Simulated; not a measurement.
# UMP2/Sapporo-DZP run of GeH6NSi (SMILES [SiH3][N][GeH3])

What is the vertical electron affinity of GeH6NSi at UMP2/Sapporo-DZP? 

The calculation is run with an electronic-structure code.

## Step 1: The structure to begin with

GeH6NSi: 9 atoms, total charge 0, spin state doublet. As SMILES, `[SiH3][N][GeH3]`. Geometry: relaxed at PBE0-D4/def2-TZVP.

Bond lengths: Si1–N2 1.731 Å, N2–Ge3 1.846 Å, Si1–H4 1.492 Å, Si1–H5 1.486 Å, Si1–H6 1.491 Å, Ge3–H7 1.538 Å, Ge3–H8 1.543 Å, Ge3–H9 1.535 Å. Some angles: Si1–N2–Ge3 127.0°, N2–Si1–H4 115.3°, N2–Si1–H5 109.2°, N2–Si1–H6 105.4°, N2–Ge3–H7 105.4°, N2–Ge3–H8 113.4°, N2–Ge3–H9 107.0°, H4–Si1–H5 108.9°, H4–Si1–H6 108.5°, H5–Si1–H6 109.5°.

## Step 2: Energy and gradient at UMP2/Sapporo-DZP

Input file in.yaml:

```yaml
crystal:
  periodic: [false, false, false]
  atoms:
    - {symbol: Si, position_ang: [-0.680200, 1.066900, -0.955300]}
    - {symbol: N, position_ang: [0.530300, 0.621500, 0.199500]}
    - {symbol: Ge, position_ang: [0.768300, -1.036400, 0.976200]}
    - {symbol: H, position_ang: [-1.318300, -0.070400, -1.681000]}
    - {symbol: H, position_ang: [-0.086900, 1.998400, -1.949400]}
    - {symbol: H, position_ang: [-1.731200, 1.778800, -0.172400]}
    - {symbol: H, position_ang: [2.099800, -1.563400, 0.416100]}
    - {symbol: H, position_ang: [-0.368300, -2.029700, 0.657900]}
    - {symbol: H, position_ang: [0.875000, -0.811900, 2.491400]}
basis:
  gaussian:
    orbitals: Sapporo-DZP.json
magnetization:
  spin_polarized: true
  initial_magnetization: 1
hamiltonian:
  pseudopotentials: {relativity: none}
correlation:
  method: mp2
accuracy: high
output: {forces: true, orbitals: {seedname: orbitals}}
```

The basis set Sapporo-DZP is read from a file made from the Basis Set Exchange's data (not shown).

Started as:

```bash
$ dft run in.yaml --threads 1 --pin off --max-ram 2610MiB --events-out events.jsonl --progress --plain --runs-dir runs
```

What it wrote (excerpt; [...] marks lines left out):

```text
Warning: RAYON_NUM_THREADS=1 ignored (pool sized by the plan → 1); use --threads N
Functional definition: HF
  name "HF"
[...]
2112 factors; integrals over basis functions are off by at most 4.8e-9 eV
[...]
mean field -65910.63060105 eV, -2422.1709987587 hartree, gradient 2.6e-8 eV, S^2 0.760551; 3 other end points of the search recorded, 0 dependent functions left out
15 core orbitals not correlated: weight in the atoms' cores, before any rotation towards them, 1.000 or more for the frozen orbitals, at most 0.000 for the correlated occupied ones
reference -65910.63060105 eV, -2422.1709987587 hartree; 15, 14 occupied and 59, 60 virtual orbitals, 2112 factors
second order -9.85684033 eV of doubles, -0.00000000 eV of singles
[...]
Total energy: -65920.48744139 eV, -2422.5332309598 hartree
Atom 0 at    -0.680200     1.066900    -0.955300 Å, force    -0.599253     0.303471    -0.503638 eV/Å
Atom 1 at     0.530300     0.621500     0.199500 Å, force     0.461060     0.257824     0.265078 eV/Å
Atom 2 at     0.768300    -1.036400     0.976200 Å, force     0.121632    -0.496047     0.256928 eV/Å
Atom 3 at    -1.318300    -0.070400    -1.681000 Å, force     0.015938    -0.004484    -0.012609 eV/Å
Atom 4 at    -0.086900     1.998400    -1.949400 Å, force     0.009132    -0.025791    -0.001811 eV/Å
Atom 5 at    -1.731200     1.778800    -0.172400 Å, force     0.018452    -0.025960    -0.009344 eV/Å
Atom 6 at     2.099800    -1.563400     0.416100 Å, force     0.003605    -0.000758    -0.016844 eV/Å
Atom 7 at    -0.368300    -2.029700     0.657900 Å, force    -0.015188    -0.012305     0.007224 eV/Å
Atom 8 at     0.875000    -0.811900     2.491400 Å, force    -0.015378     0.004051     0.015015 eV/Å
Dipole moment:    -0.061179    -0.224602     0.013707 e Å
```

Wall time 36 s (1 thread of Arm Neoverse V1, shared host); peak memory 0.49 GiB.

## Step 3: The singlet anion at the same level

in.yaml: that of step 2 with these lines changed.

```diff
@@ -15,5 +15,6 @@
     orbitals: Sapporo-DZP.json
+total_charge: -1
 magnetization:
   spin_polarized: true
-  initial_magnetization: 1
+  initial_magnetization: 0
 hamiltonian:
```

The basis set Sapporo-DZP is read from a file made from the Basis Set Exchange's data (not shown).

Started as:

```bash
$ dft run in.yaml --threads 1 --pin off --max-ram 2610MiB --events-out events.jsonl --progress --plain --runs-dir runs
```

What it wrote (excerpt; [...] marks lines left out):

```text
Warning: RAYON_NUM_THREADS=1 ignored (pool sized by the plan → 1); use --threads N
[... 2 set-up lines as earlier in the session ...]
[...]
2116 factors; integrals over basis functions are off by at most 4.7e-9 eV
[...]
mean field -65910.89335347 eV, -2422.1806547319 hartree, gradient 5.3e-8 eV, S^2 0.000000; 0 other end points of the search recorded, 0 dependent functions left out
15 core orbitals not correlated: weight in the atoms' cores, before any rotation towards them, 1.000 or more for the frozen orbitals, at most 0.000 for the correlated occupied ones
reference -65910.89335347 eV, -2422.1806547319 hartree; 15, 15 occupied and 59, 59 virtual orbitals, 2116 factors
second order -11.50565393 eV of doubles, -0.00000000 eV of singles
[...]
Total energy: -65922.39900740 eV, -2422.6034797152 hartree
Atom 0 at    -0.680200     1.066900    -0.955300 Å, force     2.129005    -1.080233     2.664264 eV/Å
Atom 1 at     0.530300     0.621500     0.199500 Å, force    -0.506959    -0.684811    -0.467675 eV/Å
Atom 2 at     0.768300    -1.036400     0.976200 Å, force    -0.533038     2.809614    -1.628155 eV/Å
Atom 3 at    -1.318300    -0.070400    -1.681000 Å, force    -0.511551    -0.024616    -0.519447 eV/Å
Atom 4 at    -0.086900     1.998400    -1.949400 Å, force    -0.251626     0.345918    -0.503579 eV/Å
Atom 5 at    -1.731200     1.778800    -0.172400 Å, force    -0.787211     0.459230    -0.533434 eV/Å
Atom 6 at     2.099800    -1.563400     0.416100 Å, force     0.443600    -0.728652     0.242789 eV/Å
Atom 7 at    -0.368300    -2.029700     0.657900 Å, force    -0.122380    -0.671237     0.175890 eV/Å
Atom 8 at     0.875000    -0.811900     2.491400 Å, force     0.140159    -0.425212     0.569347 eV/Å
Dipole moment:     0.066736    -0.665869     0.274973 e Å
```

Run time: 32 s. Hardware: 1 thread of Arm Neoverse V1, shared host; peak memory 0.49 GiB.

## Step 4: What came out

Level: UMP2/Sapporo-DZP, 15 core orbitals frozen.

| quantity | value |
| --- | --- |
| doublet GeH6NSi: total energy | -2422.53323 Eh |
| doublet GeH6NSi: dipole moment (correlated density) | 1.12 D |
| doublet GeH6NSi: HOMO energy (Hartree–Fock orbitals) (highest over α and β) | -10.73 eV |
| doublet GeH6NSi: LUMO energy (Hartree–Fock orbitals) (lowest over α and β) | 1.42 eV |
| doublet GeH6NSi: correlation energy (15 core orbitals frozen) | -362.2 mEh |
| doublet GeH6NSi: ⟨S²⟩ | 0.761 |
| doublet GeH6NSi: largest force on an atom | 0.840 eV/Å |
| singlet anion: total energy | -2422.60348 Eh |
| singlet anion: HOMO energy (Hartree–Fock orbitals) | -2.81 eV |
| singlet anion: LUMO energy (Hartree–Fock orbitals) | 7.51 eV |
| singlet anion: HOMO–LUMO gap (Hartree–Fock orbitals) | 10.32 eV |
| singlet anion: correlation energy (15 core orbitals frozen) | -422.8 mEh |
| singlet anion: largest force on an atom | 3.577 eV/Å |
| vertical electron affinity (to the singlet anion) | 1.912 eV |

**Reading.** At fixed nuclei the extra electron is bound by 1.91 eV (44 kcal/mol). The basis has no diffuse functions, so the error can pass this value. The largest force (doublet GeH6NSi) is 0.84 eV/Å: the shape isn't a stationary point for this species at this level. Mulliken charges (doublet GeH6NSi) run from -0.35 on N2 to +0.25 on Ge3.
